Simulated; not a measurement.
# CaNi3: candidate structures, part 3 of 4

2 trial structures of CaNi3 are relaxed, then compared.

DFT PBE, scalar-relativistic, plane waves, PAW. The steps go on from the part before.

**6. A first look at the start (candidate B)**

input.yaml reads:

```yaml
crystal:
  lattice:
    - [3.8393187819, 0.0, 0.0]
    - [0.0, 3.8393187819, 0.0]
    - [0.0, 0.0, 3.8393187819]
  atoms:
    - { symbol: Ca, position: [0.0, 0.0, 0.0] }
    - { symbol: Ni, position: [0.0, 0.5, 0.5], spin: 2.0 }
    - { symbol: Ni, position: [0.5, 0.0, 0.5], spin: 2.0 }
    - { symbol: Ni, position: [0.5, 0.5, 0.0], spin: 2.0 }
basis:
  ecutwfc: 420
kpoints:
  mp_grid: { grid: [6, 6, 6] }
hamiltonian:
  xc: pbe
scf:
  occupations: { method: gaussian, width: 0.1 }
  lower_state_search: "off"
output:
  forces: true
  stress: true
  eigenvalues: true
  populations: true
magnetization:
  spin_polarized: true
```

Started as:

```sh
> dft run input.yaml --threads 1 --pin off --max-ram 2560MiB --backend cpu --events-out ev --progress --plain --runs-dir out
```

The log of the run:

```text
Warning: RAYON_NUM_THREADS=1 ignored (pool sized by the plan → 1); use --threads N
Engine: dft, x86_64-unknown-linux-gnu
Pseudopotentials: kind: paw
Pseudopotential: Ca, paw, valence charge 10, recommended cutoff 420 eV (normal), Ca.paw
Pseudopotential: Ni, paw, valence charge 18, recommended cutoff 420 eV (normal), Ni.paw
Functional definition: PBE
  parameter kappa = 0.804
  parameter beta = 0.06672455060314922
  exchange = pbe_x(kappa = kappa, mu = beta*pi^2/3)
  correlation = pbe_c(beta = beta)
Crystal: 4 atoms, lattice volume = 56.593 Å³
Basis set: ecut = 420 eV, 1141 PW (Γ), exchange–correlation on 54×54×54 points (8 copies of the dense FFT grid, shifted against one another)
Bands: 42, of which v1, the nominal top of the filled ones, is band 32 counted from 1 (31 counted from 0)
Symmetry: 48 space group operations
Space group: Pm-3m (ITA 221), of the structure as read, at distance tolerance 3.8e-5 Å
Magnetic group: BNS 221.92 (UNI 1594), of the structure as read, at distance tolerance 3.8e-5 Å
k-points: 20 of 216
Non-local potential: Ca, projectors of the file, l = 0: 3, l = 1: 2, l = 2: 2
Non-local potential: Ni, projectors of the file, l = 0: 3, l = 1: 2, l = 2: 3, l = 3: 1
PAW form: soft (Blöchl's): semilocal exchange-correlation on the pseudo side does not see the compensation charge
PAW one-centre angular grid: Ca, 110 points (default); XC on 64 Gauss nodes
PAW one-centre angular grid: Ni, 590 points (default); XC on 64 Gauss nodes
Initial density: superposition of atomic densities (chi_scale 0.1, normalization cell, long waves kept (reshape's long-wave potential 0.00 eV rms))
Starting moments: Σ|m| = 6 μB on 3 of 4 sites
Initial wavefunctions: pseudopotential atomic-orbital guess
Functional: x = pbe(κ = 0.804, μ = 0.2195149727645171), c = pbe(β = 0.06672455060314922)
SCF iter   1: F=—  HF=-19334.583774 eV  |F-HF|=—  |Δ(HF+E_count)|=         —  Δρ=1.53e-1 (↑1.53e-1 ↓7.65e-2)  dr2=5.27e0  dr2_m=6.25e0  M=1.924 μB ∫|m|=3.234 μB  β_m=0.30  ethr=3.10e-3  ⟨swp⟩=9.5  Hψ=8098  notcnv=0  defer=2
preconditioner: auto → Kerker (q_TF=auto, 2.785 Å⁻¹)  [metal: Δε(μ)=0.030 eV  Ē_g=9.564 eV  σ=0.100 eV  W_gap=0.17  n_scr=18 (ndim 8)  ℏωp=30.4 eV  f_vac=0.000  D(μ)=6.70/eV (n_scr^D=92)]
spin=Collinear: Kerker preconditioning applied to the charge; magnetization (m = ρ↑ − ρ↓) channel mixes plain (no charge-response kernel on spin).
SCF iter   2: F=—  HF=-19334.093824 eV  |F-HF|=—  |Δ(HF+E_count)|=   4.90e-1  Δρ=1.57e-1 (↑1.05e-1 ↓1.57e-1)  dr2=1.14e0  dr2_m=8.73e0  M=1.612 μB ∫|m|=2.722 μB  β_m=0.30  ethr=3.10e-3  ⟨swp⟩=2.3  Hψ=2862  notcnv=0  defer=115
Mixer restart at iter 2: flushing history
spin-set hold released at iteration 2 (the charge has settled, or the pull on large starting moments outlasts its swing): the magnetisation degrees of freedom join the quasi-Newton model from the next iteration; the mixer history was flushed
SCF iter   3: F=—  HF=-19334.585245 eV  |F-HF|=—  |Δ(HF+E_count)|=   4.91e-1  Δρ=9.54e-2 (↑9.35e-2 ↓9.54e-2)  dr2=3.13e-1  dr2_m=4.57e0  M=1.611 μB ∫|m|=2.635 μB  β_m=0.62  ethr=1.79e-3  ⟨swp⟩=2.2  Hψ=2702  notcnv=0  defer=111
SCF iter   4: F=—  HF=-19336.932425 eV  |F-HF|=—  |Δ(HF+E_count)|=    2.35e0  Δρ=1.57e-1 (↑4.45e-2 ↓1.57e-1)  dr2=1.35e1  dr2_m=1.76e0  M=0.615 μB ∫|m|=1.264 μB  β_m=0.22  ethr=4.89e-4  ⟨swp⟩=3.5  Hψ=3720  notcnv=0  defer=119  recentre
SCF iter   5: F=—  HF=-19335.115947 eV  |F-HF|=—  |Δ(HF+E_count)|=    1.82e0  Δρ=4.80e-2 (↑4.80e-2 ↓4.17e-2)  dr2=1.12e-1  dr2_m=1.03e0  M=1.575 μB ∫|m|=2.202 μB  β_m=0.47  ethr=4.89e-4  ⟨swp⟩=3.1  Hψ=3837  notcnv=0  defer=132
SCF iter   6: F=—  HF=-19335.274442 eV  |F-HF|=—  |Δ(HF+E_count)|=   1.58e-1  Δρ=1.80e-2 (↑8.52e-3 ↓1.80e-2)  dr2=4.69e-2  dr2_m=8.96e-2  M=1.150 μB ∫|m|=1.576 μB  β_m=0.52  ethr=1.75e-4  ⟨swp⟩=2.0  Hψ=2826  notcnv=0  defer=133
SCF iter   7: F=—  HF=-19335.279813 eV  |F-HF|=—  |Δ(HF+E_count)|=   5.37e-3  Δρ=3.06e-3 (↑3.06e-3 ↓2.78e-3)  dr2=7.23e-3  dr2_m=4.48e-4  M=1.079 μB ∫|m|=1.391 μB  β_m=0.76  ethr=7.33e-5  ⟨swp⟩=1.5  Hψ=2024  notcnv=0  defer=133
SCF iter   8: F=—  HF=-19335.282391 eV  |F-HF|=—  |Δ(HF+E_count)|=   2.58e-3  Δρ=2.39e-3 (↑2.39e-3 ↓1.08e-3)  dr2=3.43e-3  dr2_m=2.56e-4  M=1.086 μB ∫|m|=1.388 μB  β_m=0.88  ethr=1.13e-5  ⟨swp⟩=1.1  Hψ=1757  notcnv=0  defer=133
SCF iter   9: F=—  HF=-19335.282230 eV  |F-HF|=—  |Δ(HF+E_count)|=   1.61e-4  Δρ=3.86e-4 (↑1.33e-4 ↓3.86e-4)  dr2=1.28e-4  dr2_m=9.84e-6  M=1.067 μB ∫|m|=1.353 μB  β_m=0.93  ethr=5.36e-6  ⟨swp⟩=1.5  Hψ=1810  notcnv=0  defer=133
SCF iter  10: F=—  HF=-19335.282232 eV  |F-HF|=—  |Δ(HF+E_count)|=   1.58e-6  Δρ=2.91e-4 (↑1.51e-4 ↓2.91e-4)  dr2=9.01e-5  dr2_m=2.73e-6  M=1.067 μB ∫|m|=1.350 μB  β_m=0.96  ethr=1.99e-7  ⟨swp⟩=1.0  Hψ=1548  notcnv=0  defer=133
SCF iter  11: F=—  HF=-19335.282219 eV  |F-HF|=—  |Δ(HF+E_count)|=   1.29e-5  Δρ=2.49e-5 (↑2.49e-5 ↓1.57e-5)  dr2=1.03e-6  dr2_m=4.20e-8  M=1.068 μB ∫|m|=1.351 μB  β_m=0.98  ethr=1.41e-7  ⟨swp⟩=1.4  Hψ=1628  notcnv=0  defer=133
SCF iter  12: F=—  HF=-19335.282219 eV  |F-HF|=—  |Δ(HF+E_count)|=   9.45e-8  Δρ=1.74e-5 (↑1.74e-5 ↓6.46e-6)  dr2=1.10e-7  dr2_m=4.08e-8  M=1.069 μB ∫|m|=1.352 μB  β_m=0.98  ethr=1.60e-9  ⟨swp⟩=2.0  Hψ=2116  notcnv=0  defer=133
SCF iter  13: F=-19335.282219 eV  HF=-19335.282219 eV  |F-HF|=4.00e-10  |Δ(HF+E_count)|=   3.10e-9  Δρ=1.68e-6 (↑1.36e-6 ↓1.68e-6)  dr2=2.24e-9  dr2_m=8.16e-10  M=1.068 μB ∫|m|=1.351 μB  ethr=1.56e-10  ⟨swp⟩=9.4  Hψ=6686  notcnv=0
SCF 1 converged in 13 iterations: F = -19335.282219 eV  dr2 = 2.24e-9
SCF converged after 13 iterations
Magnetization: 1.0684 μB (32.5342 up, 31.4658 down)
Absolute magnetization: 1.3522 μB (∫|ρ↑−ρ↓|, with the PAW one-centre terms)
Spin contamination: 0.0187 ħ² per cell (⟨S²⟩ above its minimum at these occupations)
Per-site moments (μB) at R_I (Å): [(-0.029231867764591763, 1.1198584426500755), (0.3969389614248282, 1.1198584426500755), (0.3969389614248281, 1.1198584426500755), (0.3969389614248284, 1.1198584426500755)]
Free energy (F): -19335.282219 eV
Harris-Foulkes:  -19335.282219 eV  (|F-HF|=4.00e-10)
Internal energy: -19335.262203 eV  (E = F + TS)
E sigma→0 (E₀):  -19335.272211 eV
Entropy (-TS):   -0.020015 eV (-5.004 meV/atom)
Fermi energy:    13.830189 eV
--- Per-component energies (eV) ---
  E_band       = -1114.193868
  E_kinetic    = 1134.336716
  E_local      = -12522.101355  (includes V_loc(G=0)·N_el)
  E_nonlocal   = 1986.121171
  E_hartree    = 5226.689050
  E_xc         = -390.440894
  E_vxc        = -497.552665  (∫ρ·V_xc dr)
  E_paw        = -5762.627175  (= ΣΔE_a)
  E_vpaw       = -1668.374445  (= ΣTr[D̂ρ^β])
  E_aug_tail   = 0.001470  (compensation charges beyond the density's cutoff)
  E_ewald      = -9007.241187
  E_smearing   = -0.020015  (= −TS)
  E_closure    = 0.000000  (closes the sum)
  Σ components = -19335.282219   (vs F -19335.282219, Δ=0.00e0)
--- Forces (eV/Å), atoms counted from 1 ---
  atom   1  Ca    -0.00000000     0.00000000     0.00000000
  atom   2  Ni     0.00000000    -0.00000000     0.00000000
  atom   3  Ni     0.00000000    -0.00000000    -0.00000000
  atom   4  Ni     0.00000000     0.00000000     0.00000000
  max |Σ_I F_I| component: 9.19e-29 eV/Å
--- Stress (GPa, compression-positive) ---
        1.368841       0.000000       0.000000
        0.000000       1.368841       0.000000
        0.000000       0.000000       1.368841
  P = ⅓ Tr σ = 1.3688 GPa (13.688 kbar)
--- Band table (eV; the first three rows and the last of 40) ---
  k-point 0 ↑: bands = ["-88.9776", "-88.9678", "-88.9678", "-49.4458", "-49.4458", "-49.4458", "-49.3398", "-49.3398", "-49.3398", "-49.3396", "-49.3396", "-49.3396", "-25.1353", "-6.2769", "-6.2769", "-6.2769", "7.0862", "10.6567", "10.6567", "10.9736", "11.1470", "11.1470", "11.1470", "12.6184", "12.6184", "12.6184", "13.2662", "13.2662", "13.5000", "13.5748", "13.5748", "13.5748", "17.0388", "17.0388", "17.0388", "17.3942", "17.3942", "20.4447", "20.4447", "20.4447", "24.0991", "25.2856"]
  k-point 1 ↑: bands = ["-88.9770", "-88.9683", "-88.9678", "-49.4449", "-49.4449", "-49.4441", "-49.3416", "-49.3407", "-49.3407", "-49.3399", "-49.3397", "-49.3397", "-25.1326", "-6.3213", "-6.2768", "-6.2768", "7.4195", "10.7458", "10.8329", "11.0691", "11.2169", "11.2471", "11.2471", "12.5475", "12.6622", "12.6622", "13.1790", "13.2704", "13.2915", "13.2915", "13.4120", "13.5750", "15.1890", "17.0809", "17.0809", "17.3456", "18.6224", "20.4174", "20.5225", "20.5225", "23.4832", "24.4058"]
  k-point 2 ↑: bands = ["-88.9755", "-88.9698", "-88.9678", "-49.4429", "-49.4429", "-49.4404", "-49.3458", "-49.3426", "-49.3426", "-49.3401", "-49.3397", "-49.3397", "-25.1272", "-6.4085", "-6.2766", "-6.2766", "8.3466", "10.6939", "11.2689", "11.3124", "11.3869", "11.5430", "11.5430", "12.3753", "12.5814", "12.5814", "12.8767", "12.8767", "12.9457", "13.1193", "13.3182", "13.3684", "13.5754", "16.9396", "16.9396", "17.2268", "19.5440", "20.3630", "21.1950", "21.1950", "22.0704", "23.8752"]
  k-point 19 ↓: bands = ["-88.4790", "-88.4790", "-88.4790", "-48.9383", "-48.9225", "-48.9225", "-48.9225", "-48.8741", "-48.8741", "-48.8741", "-48.8675", "-48.8675", "-25.1353", "-6.4120", "-6.4120", "-6.4120", "10.5991", "10.5991", "10.5991", "11.5118", "12.5877", "12.5877", "12.5877", "12.9049", "12.9049", "12.9049", "13.1451", "13.1451", "13.6817", "14.0106", "14.0106", "14.0106", "15.3694", "15.3694", "15.3694", "16.2827", "16.2827", "16.2827", "20.7761", "20.7761", "23.5639", "23.8198"]
--- Löwdin populations: 4 sites ---
  site symbol       q [e]    m [muB]
     0     Ca      8.7723     0.0095
     1     Ni     18.0370     0.3867
     2     Ni     18.0370     0.3867
     3     Ni     18.0370     0.3867
  spilling = 0.017447 (of n_electrons = 64.000000)
```

Run time: 6.6 s. Hardware: 1 thread of Intel Xeon Platinum 8488C (Sapphire Rapids), shared host; peak memory 0.4 GiB.

Site by site:

| atom | moment in the atom's sphere (μB) | Löwdin electrons |
| --- | --- | --- |
| Ca1 | -0.03 | 8.77 |
| Ni2 | 0.40 | 18.04 |
| Ni3 | 0.40 | 18.04 |
| Ni4 | 0.40 | 18.04 |

The Löwdin counts miss 1.12 of the 64 electrons, which the atomic orbitals do not span, so they are no charges.

The probe gives pressure 1.4 GPa, largest force 0.00 eV/Å, gap on this mesh none (metal). The gap decides the next run's mesh: 12×12×12 points.

(Part 3 of 4 ends here.)
